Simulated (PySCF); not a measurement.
**C4H14AlNO: runs on many settings**

Which settings matter for C4H14AlNO (`C[N](C)[AlH2-][O+](C)C`), and how do bad ones show?

Programs: PySCF 2.14.0, with density-fitted response routines of our own. Each step states its level of theory. These are calculated values for one molecule, in the gas phase or a continuum, unless marked as measured. Atoms are numbered from 0 throughout.

### Step 1. The molecule as given

21 atoms, charge 0, multiplicity 1; geometry from: GFN2-xTB.

Bonds of the start (Å): C0–N1 1.45, N1–C2 1.45, N1–Al3 1.81, Al3–O4 1.88, O4–C5 1.41, O4–C6 1.41, C0–H7 1.09, C0–H8 1.10, C0–H9 1.10, C2–H10 1.10, C2–H11 1.09, C2–H12 1.10, Al3–H13 1.57, Al3–H14 1.57, C5–H15 1.09, C5–H16 1.09, C5–H17 1.09, C6–H18 1.09, C6–H19 1.09, C6–H20 1.09.

### Step 2. Excited states and response: HCTH407/3-21G

Job settings and geometry (Å):

```
{"job": {"kind": "uv", "xc": "HCTH407", "basis": "3-21G", "nstates": 1, "ntriplets": 5, "tda": false, "max_iter": 1, "scf": {"max_cycle": 71}}, "charge": 0, "multiplicity": 1}
C      1.697206     1.436016     0.825480
N      1.434148     0.198248     0.122285
C      2.676503    -0.388216    -0.345923
Al     0.196175    -1.028080    -0.369184
O     -1.498944    -0.239552    -0.131306
C     -1.922215     1.088774     0.071581
C     -2.554539    -1.159578    -0.277247
H      0.782683     1.820301     1.276293
H      2.107305     2.201131     0.150698
H      2.427642     1.279180     1.629957
H      3.361631    -0.611282     0.481252
H      2.437212    -1.325470    -0.852952
H      3.200663     0.265943    -1.053519
H      0.086151    -1.331527    -1.906386
H      0.045601    -2.263628     0.586337
H     -1.022833     1.699339     0.094947
H     -2.464195     1.182986     1.017772
H     -2.565059     1.418825    -0.750028
H     -3.154712    -1.212469     0.635345
H     -2.086058    -2.124994    -0.464616
H     -3.193286    -0.889005    -1.122446
```

Method: TDDFT HCTH407/3-21G, vertical, gas phase, core orbitals frozen in the response.

Run with:

```console
> OMP_NUM_THREADS=1 python probes_run.py task.json out
```

This one command runs all jobs of the session in turn.

The log of the run:

```text
final grid: 154136 points
cycle   1  E = -530.2244249217  dE =  1.346e-01  |g| = 6.432e-01  |ddm| = 3.907e+00
cycle   2  E = -529.9887614012  dE =  2.357e-01  |g| = 1.190e+00  |ddm| = 2.651e+00
cycle   3  E = -530.3217585997  dE = -3.330e-01  |g| = 1.411e-01  |ddm| = 1.991e+00
cycle   4  E = -530.3261819977  dE = -4.423e-03  |g| = 6.095e-02  |ddm| = 2.244e-01
cycle   5  E = -530.3269176335  dE = -7.356e-04  |g| = 1.627e-02  |ddm| = 6.597e-02
cycle   6  E = -530.3269677384  dE = -5.010e-05  |g| = 5.729e-03  |ddm| = 1.845e-02
cycle   7  E = -530.3269758374  dE = -8.099e-06  |g| = 5.346e-04  |ddm| = 6.800e-03
cycle   8  E = -530.3269759180  dE = -8.063e-08  |g| = 1.894e-04  |ddm| = 8.790e-04
cycle   9  E = -530.3269759277  dE = -9.676e-09  |g| = 3.270e-05  |ddm| = 2.362e-04
cycle  10  E = -530.3269759280  dE = -2.940e-10  |g| = 3.522e-06  |ddm| = 4.743e-05
converged SCF energy = -530.3269759280

Static polarisability (au): isotropic 72.569, principal 63.047 70.669 83.990

Singlet excitations
state   eV       nm        f      main configurations
  1   3.8152    325.0   0.00826   H->L 1.00

Triplet excitations (Tamm-Dancoff, eV): 3.7542 4.7469 5.1818 5.4736 5.7563
```

It took 8.8 s on 1 thread of Intel Xeon 6975P-C, shared host.

Why it failed: The SCF converged, but the response equations did not within 1 iteration. Cure: allow more iterations. Numbers from the part that failed are no properties of the molecule.

### Step 3. Excited states and response: HSE06/def2-SVPD in chloroform

Settings changed since step 2:

```diff
@@ -1,2 +1,2 @@
-{"job": {"kind": "uv", "xc": "HCTH407", "basis": "3-21G", "nstates": 1, "ntriplets": 5, "tda": false, "max_iter": 1, "scf": {"max_cycle": 71}}, "charge": 0, "multiplicity": 1}
+{"job": {"kind": "uv", "xc": "HSE06", "basis": "def2-SVPD", "solvent": "chloroform", "nstates": 1, "ntriplets": 5, "tda": false, "scf": {"damp": 0.1, "aux": "def2-qzvpp-jkfit"}}, "charge": 0, "multiplicity": 1}
 C      1.697206     1.436016     0.825480
```

Method: TDDFT HSE06/def2-SVPD, vertical, IEF-PCM chloroform (non-equilibrium linear response), core orbitals frozen in the response.

The log of the run:

```text
damping 0.10 in the first 6 cycles
final grid: 154136 points
cycle   1  E = -532.4911493213  dE =  4.525e-01  |g| = 5.262e-01  |ddm| = 6.658e+00
cycle   2  E = -532.4618145113  dE =  2.933e-02  |g| = 6.500e-01  |ddm| = 1.474e+00
cycle   3  E = -532.3906734210  dE =  7.114e-02  |g| = 8.867e-01  |ddm| = 1.622e+00
cycle   4  E = -532.1802849048  dE =  2.104e-01  |g| = 1.279e+00  |ddm| = 2.287e+00
cycle   5  E = -531.9011954111  dE =  2.791e-01  |g| = 1.779e+00  |ddm| = 3.084e+00
cycle   6  E = -529.0478694650  dE =  2.853e+00  |g| = 3.146e+00  |ddm| = 1.416e+02
cycle   7  E = -514.1532210130  dE =  1.489e+01  |g| = 7.417e+00  |ddm| = 1.420e+02
cycle   8  E = -531.5525221576  dE = -1.740e+01  |g| = 2.160e+00  |ddm| = 1.740e+01
cycle   9  E = -532.3406514813  dE = -7.881e-01  |g| = 8.795e-01  |ddm| = 2.451e+00
cycle  10  E = -532.5224096161  dE = -1.818e-01  |g| = 3.948e-01  |ddm| = 1.349e+00
cycle  11  E = -532.5475420722  dE = -2.513e-02  |g| = 2.048e-01  |ddm| = 5.609e-01
cycle  12  E = -532.5563011451  dE = -8.759e-03  |g| = 2.867e-02  |ddm| = 2.788e-01
cycle  13  E = -532.5564728515  dE = -1.717e-04  |g| = 7.784e-03  |ddm| = 5.402e-02
cycle  14  E = -532.5564869626  dE = -1.411e-05  |g| = 2.512e-03  |ddm| = 1.427e-02
cycle  15  E = -532.5564884112  dE = -1.449e-06  |g| = 2.715e-04  |ddm| = 3.913e-03
cycle  16  E = -532.5564884285  dE = -1.724e-08  |g| = 9.593e-05  |ddm| = 7.217e-04
cycle  17  E = -532.5564884087  dE =  1.977e-08  |g| = 3.134e-05  |ddm| = 1.766e-04
cycle  18  E = -532.5564884089  dE = -2.390e-10  |g| = 6.601e-06  |ddm| = 6.291e-05
converged SCF energy = -532.5564884089

Static polarisability (au): isotropic 114.871, principal 104.126 114.193 126.293

Singlet excitations
state   eV       nm        f      main configurations
  1   4.7870    259.0   0.00845   H->L 0.92

Triplet excitations (Tamm-Dancoff, eV): 4.7322 4.9088 5.2836 5.7415 5.8804
```

Wall time 52 s (1 thread of Intel Xeon 6975P-C, shared host); peak memory 1.2 GiB.

Frontier orbitals and where they lie:

```
orbital     eV                         atoms
 HOMO−3  -8.89     O4 45 %, C6 12 %, C5 10 %
 HOMO−2  -8.07    N1 30 %, Al3 19 %, H14 9 %
 HOMO−1  -7.17  Al3 30 %, H13 25 %, H14 23 %
   HOMO  -4.97       N1 56 %, C0 9 %, C2 8 %
   LUMO   0.16     Al3 34 %, C5 11 %, C6 8 %
 LUMO+1   0.47    Al3 25 %, C2 11 %, H14 7 %
 LUMO+2   0.77   Al3 22 %, H19 11 %, C6 10 %
```

With each of the 1 states as a Gaussian band of 0.4 eV half-width at 1/e, the curve within the window shown has maxima at 259 nm (ε 340) L/(mol cm). Beyond the last state computed it falls off for lack of states. The curve at chosen wavelengths:

(nm, ε (L/mol/cm)): (244, 195), (246, 225), (248, 254), (250, 281), (252, 304), (254, 322), (256, 334), (259, 342), (261, 340), (263, 332), (265, 320), (267, 303), (269, 284), (271, 262), (273, 238), (275, 214), (277, 190), (279, 167), (281, 145), (284, 115), (286, 98), (288, 82), (290, 68), (292, 56), (294, 46), (296, 38)

Ground-state properties from the same run:

```
           property  computed
  dipole moment (D)      6.14
polarisability (Å³)     17.02
 HOMO–LUMO gap (eV)      5.13
      −ε(HOMO) (eV)      4.97
```

(Continued in part 2 of 3.)
